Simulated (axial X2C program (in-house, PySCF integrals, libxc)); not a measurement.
# All-electron X2C curves of AtSc in the non-relativistic limit (speed of light times 100)

What are the state, bond length, wavenumber and bond energy of AtSc?

Method: all-electron X2C, At dyall-v2z, Sc dyall-v2z; program: an in-house X2C program for linear molecules on PySCF integrals.

All values are calculated.

**1. The job**

Input file task.json:

```json
{"zs": [85, 21], "q": 0, "bas": ["dyall-v2z", "dyall-v2z"], "levels": ["PBE0", "HF", "BHandHLYP", "BP86"], "cc": false, "r0": 2.95, "npts": 10, "nst": 2, "ntry": 6, "opt": {"cfac": 100}}
```

Keys: zs atomic numbers; q charge; bas basis sets; levels methods (HF also brings MP2); cc coupled cluster on or off; r0 starting distance in Å; npts points asked for on the curve; nst determinants followed; ntry starts of the search; cfac factor on the speed of light (100 gives the non-relativistic limit).

Command:

```console
$ python so2c.py task.json out
```

The Hamiltonian is the X2C one with the speed of light multiplied by 100, which is the non-relativistic limit. Basis: At dyall-v2z contracted to [9s8p7d4f], Sc dyall-v2z contracted to [8s7p5d2f]; Gaussian nuclei, density fitting. Masses: At 209.987 u, Sc 44.956 u.

Notation: σ, π±, δ± give the projection m of an orbital's angular momentum (0, ±1, ±2), α and β its spin, Λ and M_S the sums; ω is the projection of a spinor's total angular momentum and Ω the sum. Logs are in hartree.

The results follow Hamiltonian by Hamiltonian and level by level.

**2. State search with PBE0**

PBE0 moves the distance from 2.950 Å to 2.841 Å and compares determinants there.

Spin-free determinants:

| ΔE (eV) | state | open shells |
| --- | --- | --- |
| 0.00 | M_S = 1, Λ = 2 | beyond closed shells: σα, δ+α |
| 0.14 | M_S = 1, Λ = 1 | beyond closed shells: σα, π+α |
| 0.33 | M_S = 0, Λ = 2 | beyond closed shells: σα, δ+β |
| 0.37 | M_S = 1, Λ = 0 | beyond closed shells: 2 × σα |
| 0.37 | M_S = 0, Λ = 0 | closed shell |
| 1.13 | M_S = 1, Λ = 3 | beyond closed shells: π+α, δ+α |
| 1.24 | M_S = 1, Λ = 1 | beyond closed shells: π-α, δ+α |

**3. PBE0, non-rel.**

State followed: M_S = 1, Λ = 2 (beyond closed shells: σα, δ+α). The scan is laid around 2.841 Å, a first estimate of the minimum, and this SCF restarts from the orbitals of the search.

The SCF at the reference distance of 2.841 Å:

```text
spin-free X2C-1e  PBE0
basis functions 164  fitting functions 1220  grid points 5804
iter        total energy     max residual
   1     -22030.829727603     9.18e-06
   2     -22030.829727605     3.53e-06
   3     -22030.829727605     4.37e-06
converged
one-electron -31011.98957651  Coulomb 9071.99885180  exact exchange -104.60842014  xc functional -318.71256849  nuclear repulsion 332.48198574
```

Along the bond, energies from the lowest point:

| R (Å) | E (eV) | μ (D) | HOMO (eV) | LUMO (eV) | iterations |
| --- | --- | --- | --- | --- | --- |
| 2.472 | 0.7134 | 3.46 | -4.22 | -1.82 | 12 |
| 2.585 | 0.2952 | 3.69 | -4.46 | -1.93 | 9 |
| 2.671 | 0.1172 | 3.94 | -4.63 | -2.02 | 9 |
| 2.756 | 0.0258 | 4.23 | -4.80 | -2.11 | 9 |
| 2.841 | 0.0000 | 4.56 | -4.93 | -2.20 | 3 |
| 2.940 | 0.0318 | 4.99 | -5.03 | -2.31 | 12 |
| 3.040 | 0.1113 | 5.45 | -5.13 | -2.42 | 12 |
| 3.168 | 0.2610 | 6.09 | -5.26 | -2.57 | 12 |
| 3.324 | 0.4871 | 6.89 | -5.40 | -2.74 | 11 |
| 3.551 | 0.8520 | 8.10 | -5.59 | -2.99 | 13 |

Dipoles are positive if Sc is the positive end.

Outer orbitals at the reference distance:

```json
{"symmetry": "π-β", "occupied": "yes", "ε (eV)": "-34.68", "atomic character": "100% Sc p"}
{"symmetry": "π+β", "occupied": "yes", "ε (eV)": "-34.68", "atomic character": "100% Sc p"}
{"symmetry": "σβ", "occupied": "yes", "ε (eV)": "-15.80", "atomic character": "75% At s, 10% Sc p, 7% Sc d"}
{"symmetry": "σα", "occupied": "yes", "ε (eV)": "-15.80", "atomic character": "74% At s, 10% Sc p, 7% Sc d"}
{"symmetry": "σα", "occupied": "yes", "ε (eV)": "-7.87", "atomic character": "76% At p, 11% Sc s, 6% Sc d"}
{"symmetry": "σβ", "occupied": "yes", "ε (eV)": "-7.77", "atomic character": "78% At p, 8% Sc s, 6% Sc d"}
{"symmetry": "π+α", "occupied": "yes", "ε (eV)": "-6.92", "atomic character": "85% At p, 8% Sc d, 5% Sc p"}
{"symmetry": "π+β", "occupied": "yes", "ε (eV)": "-6.92", "atomic character": "86% At p, 7% Sc d, 4% Sc p"}
{"symmetry": "π-β", "occupied": "yes", "ε (eV)": "-6.92", "atomic character": "86% At p, 7% Sc d, 4% Sc p"}
{"symmetry": "π-α", "occupied": "yes", "ε (eV)": "-6.92", "atomic character": "85% At p, 8% Sc d, 5% Sc p"}
{"symmetry": "δ+α", "occupied": "yes", "ε (eV)": "-4.96", "atomic character": "100% Sc d"}
{"symmetry": "σα", "occupied": "yes", "ε (eV)": "-4.93", "atomic character": "67% Sc s, 18% Sc d, 12% Sc p"}
{"symmetry": "σβ", "occupied": "no", "ε (eV)": "-2.20", "atomic character": "76% Sc s, 18% Sc p, 3% Sc d"}
{"symmetry": "σα", "occupied": "no", "ε (eV)": "-2.08", "atomic character": "62% Sc d, 30% Sc p, 4% At p"}
{"symmetry": "π+α", "occupied": "no", "ε (eV)": "-1.89", "atomic character": "75% Sc d, 23% Sc p"}
{"symmetry": "π-α", "occupied": "no", "ε (eV)": "-1.79", "atomic character": "74% Sc d, 24% Sc p"}
```

PBE0 fields in the half plane through the axis: z from -2.4 to 5.1 Å across, distance from the axis 0.15 to 2.25 Å upwards; At lies at z = 0 and Sc at z = 2.841 Å; the ELF is damped to zero where the density is low.

log10 density (e/bohr³). Ten even steps from '0' (-4.23 ) to '9' (1.98 ):
```
00111222222222222222221110
01122233333322222222222111
11223333333333223333222211
12233344444433333333322221
12234445554443334444332221
12334455655444445555432221
22344567776544456666533222
22344568986554456886543222
```

ELF. Ten even steps from '0' (0.00 ) to '9' (0.92 ):
```
00012345554321113577887531
00134677776542113567888863
01246788888763112456678885
02468888888875101333346887
13578875457886101442112698
14688733333686115885100389
24788437773376148888500179
25787362426276178769920069
```

Re = 2.839 Å, ωe = 223.9 cm⁻¹, ωexe = 0.502 cm⁻¹, Be = 0.0565 cm⁻¹, De = 3.23 eV, μ = 4.55 D.

**4. HF, non-rel.**

Output at 2.841 Å:

```text
spin-free X2C-1e  HF
basis functions 164  fitting functions 1220  grid points 5804
iter        total energy     max residual
   1     -22025.942419546     1.41e-01
   2     -22025.977592667     1.66e-02
   3     -22025.980572247     6.06e-03
   4     -22025.981597755     5.49e-03
   5     -22025.982609039     4.39e-03
   6     -22025.983466435     3.29e-03
   7     -22025.984163826     1.43e-03
   8     -22025.984277397     5.48e-04
   9     -22025.984295560     1.45e-04
  10     -22025.984296849     9.74e-05
  11     -22025.984296887     7.13e-06
  12     -22025.984296892     3.60e-06
  13     -22025.984296893     1.42e-06
converged
one-electron -31010.23626390  Coulomb 9070.33609240  exact exchange -418.56611113  xc functional 0.00000000  nuclear repulsion 332.48198574
```

Re = 2.970 Å, ωe = 208.4 cm⁻¹, ωexe = 0.454 cm⁻¹, Be = 0.05162 cm⁻¹, De = 2.74 eV, μ = 4.37 D.

**5. BHandHLYP, non-rel.**

The SCF at the reference distance of 2.841 Å:

```text
spin-free X2C-1e  BHandHLYP
basis functions 164  fitting functions 1220  grid points 5804
iter        total energy     max residual
   1     -22031.495460050     4.60e-02
   2     -22031.498687279     7.98e-03
   3     -22031.498913429     2.52e-03
   4     -22031.499147386     1.81e-03
   5     -22031.499212326     1.14e-03
   6     -22031.499263227     6.75e-04
   7     -22031.499307378     3.42e-04
   8     -22031.499321072     9.31e-05
   9     -22031.499321992     3.21e-05
  10     -22031.499322010     1.38e-05
  11     -22031.499322017     2.43e-06
  12     -22031.499322017     4.44e-07
converged
one-electron -31011.95905189  Coulomb 9071.99850150  exact exchange -209.24224991  xc functional -214.77850747  nuclear repulsion 332.48198574
```

Re = 2.880 Å, ωe = 218.8 cm⁻¹, ωexe = 0.492 cm⁻¹, Be = 0.05487 cm⁻¹, De = 2.78 eV, μ = 4.60 D.

**6. BP86, non-rel.**

Output at 2.841 Å:

```text
spin-free X2C-1e  BP86
basis functions 164  fitting functions 1220  grid points 5804
iter        total energy     max residual
   1     -22032.915735208     8.14e-02
   2     -22032.916420286     2.61e-02
   3     -22032.886650745     7.12e-02
   4     -22032.922034536     2.23e-03
   5     -22032.922129307     1.15e-03
   6     -22032.922136897     6.16e-04
   7     -22032.922140652     1.32e-04
   8     -22032.922140879     4.66e-05
   9     -22032.922140897     4.48e-06
  10     -22032.922140898     9.24e-07
converged
one-electron -31011.61208550  Coulomb 9071.59744225  exact exchange 0.00000000  xc functional -425.38948338  nuclear repulsion 332.48198574
```

Re = 2.823 Å, ωe = 223.1 cm⁻¹, ωexe = 0.54 cm⁻¹, Be = 0.05715 cm⁻¹, De = 3.28 eV, μ = 4.24 D.

**7. Correlated methods, non-rel.**

Correlated methods: 18 electrons correlated (frozen shells, counted by type: At 5 s, 4 p, 3 d, 1 f; Sc 2 s, 1 p), 182 virtual spinors in MP2.

MP2: Re = 2.884 Å, ωe = 221.9 cm⁻¹, Be = 0.05475 cm⁻¹, De = 2.85 eV.

**8. A higher determinant, non-rel.**

State: M_S = 1, Λ = 1 (beyond closed shells: σα, π+α).

Output at the reference distance:

```text
spin-free X2C-1e  PBE0
basis functions 164  fitting functions 1220  grid points 5804
iter        total energy     max residual
   1     -22030.824476362     1.98e-05
   2     -22030.824476361     2.62e-05
   3     -22030.824476376     4.08e-06
   4     -22030.824476376     2.04e-06
converged
one-electron -31011.62475666  Coulomb 9071.62355634  exact exchange -104.60443974  xc functional -318.70082206  nuclear repulsion 332.48198574
```

| R (Å) | E above the lowest PBE0 point (eV) |
| --- | --- |
| 2.472 | 0.877 |
| 2.585 | 0.453 |
| 2.671 | 0.270 |
| 2.756 | 0.174 |
| 2.841 | 0.143 |
| 2.940 | 0.169 |
| 3.040 | 0.242 |
| 3.168 | 0.384 |
| 3.324 | 0.600 |

Re = 2.847 Å, ωe = 220.3 cm⁻¹, ωexe = 0.503 cm⁻¹, Be = 0.05615 cm⁻¹, μ = 4.00 D. Te = 0.14 eV.

**9. The non-rel. curves together**

Energy (eV) of the followed determinant, non-rel., from each level's lowest point:

| R (Å) | PBE0 | HF | MP2 | BHandHLYP | BP86 |
| --- | --- | --- | --- | --- | --- |
| 2.472 | 0.713 | 1.301 | 0.912 | 0.878 | 0.642 |
| 2.585 | 0.295 | 0.673 | 0.413 | 0.395 | 0.253 |
| 2.671 | 0.117 | 0.367 | 0.187 | 0.178 | 0.093 |
| 2.756 | 0.026 | 0.169 | 0.057 | 0.053 | 0.015 |
| 2.841 | 0.000 | 0.054 | 0.000 | 0.000 | 0.000 |
| 2.940 | 0.032 | 0.000 | 0.004 | 0.006 | 0.040 |
| 3.040 | 0.111 | 0.011 | 0.063 | 0.065 | 0.124 |
| 3.168 | 0.261 | 0.092 | 0.196 | 0.194 | 0.276 |
| 3.324 | 0.487 | 0.258 | 0.412 | 0.401 | 0.498 |
| 3.551 | 0.852 | 0.569 | 0.781 | 0.749 | 0.848 |

Time for the job: 1.8 min (1 thread, shared host).

**10. Constants**

Lowest determinant that the search found at its distance, non-rel.: M_S = 1, Λ = 2 (beyond closed shells: σα, δ+α).

| Hamiltonian | level | Re (Å) | ωe (cm⁻¹) | De (eV) | μ (D) |
| --- | --- | --- | --- | --- | --- |
| non-rel. | PBE0 | 2.839 | 223.9 | 3.23 | 4.55 |
| non-rel. | HF | 2.970 | 208.4 | 2.74 | 4.37 |
| non-rel. | MP2 | 2.884 | 221.9 | 2.85 | n/a |
| non-rel. | BHandHLYP | 2.880 | 218.8 | 2.78 | 4.60 |
| non-rel. | BP86 | 2.823 | 223.1 | 3.28 | 4.24 |

Dipoles are positive if Sc is the positive end.

Time per point (s) on 1 thread, shared host (non-rel. runs); the times are rough: PBE0 0.79, HF 0.58, MP2 0.75, BHandHLYP 0.96, BP86 0.42.

In words: Bond lengths run from 2.823 Å (non-rel. BP86) to 2.970 Å (non-rel. HF).

De refers to At + Sc, each in the lowest determinant found, which need not be this curve's own limit. Each curve is one determinant whose occupation by symmetry is held fixed; it was picked as the lowest of a PBE0 search that is not exhaustive. De is counted from the lowest determinant-based energies of the atoms at the same level, without counterpoise correction. With several unpaired electrons one determinant need not be a pure state. These are model numbers, with the speed of light changed.

Timing: 7 timed runs behind this (inputs of 2 atoms) needed 4.2 to 50 s of wall time each (median 7.5 s), on one thread (processor not recorded).
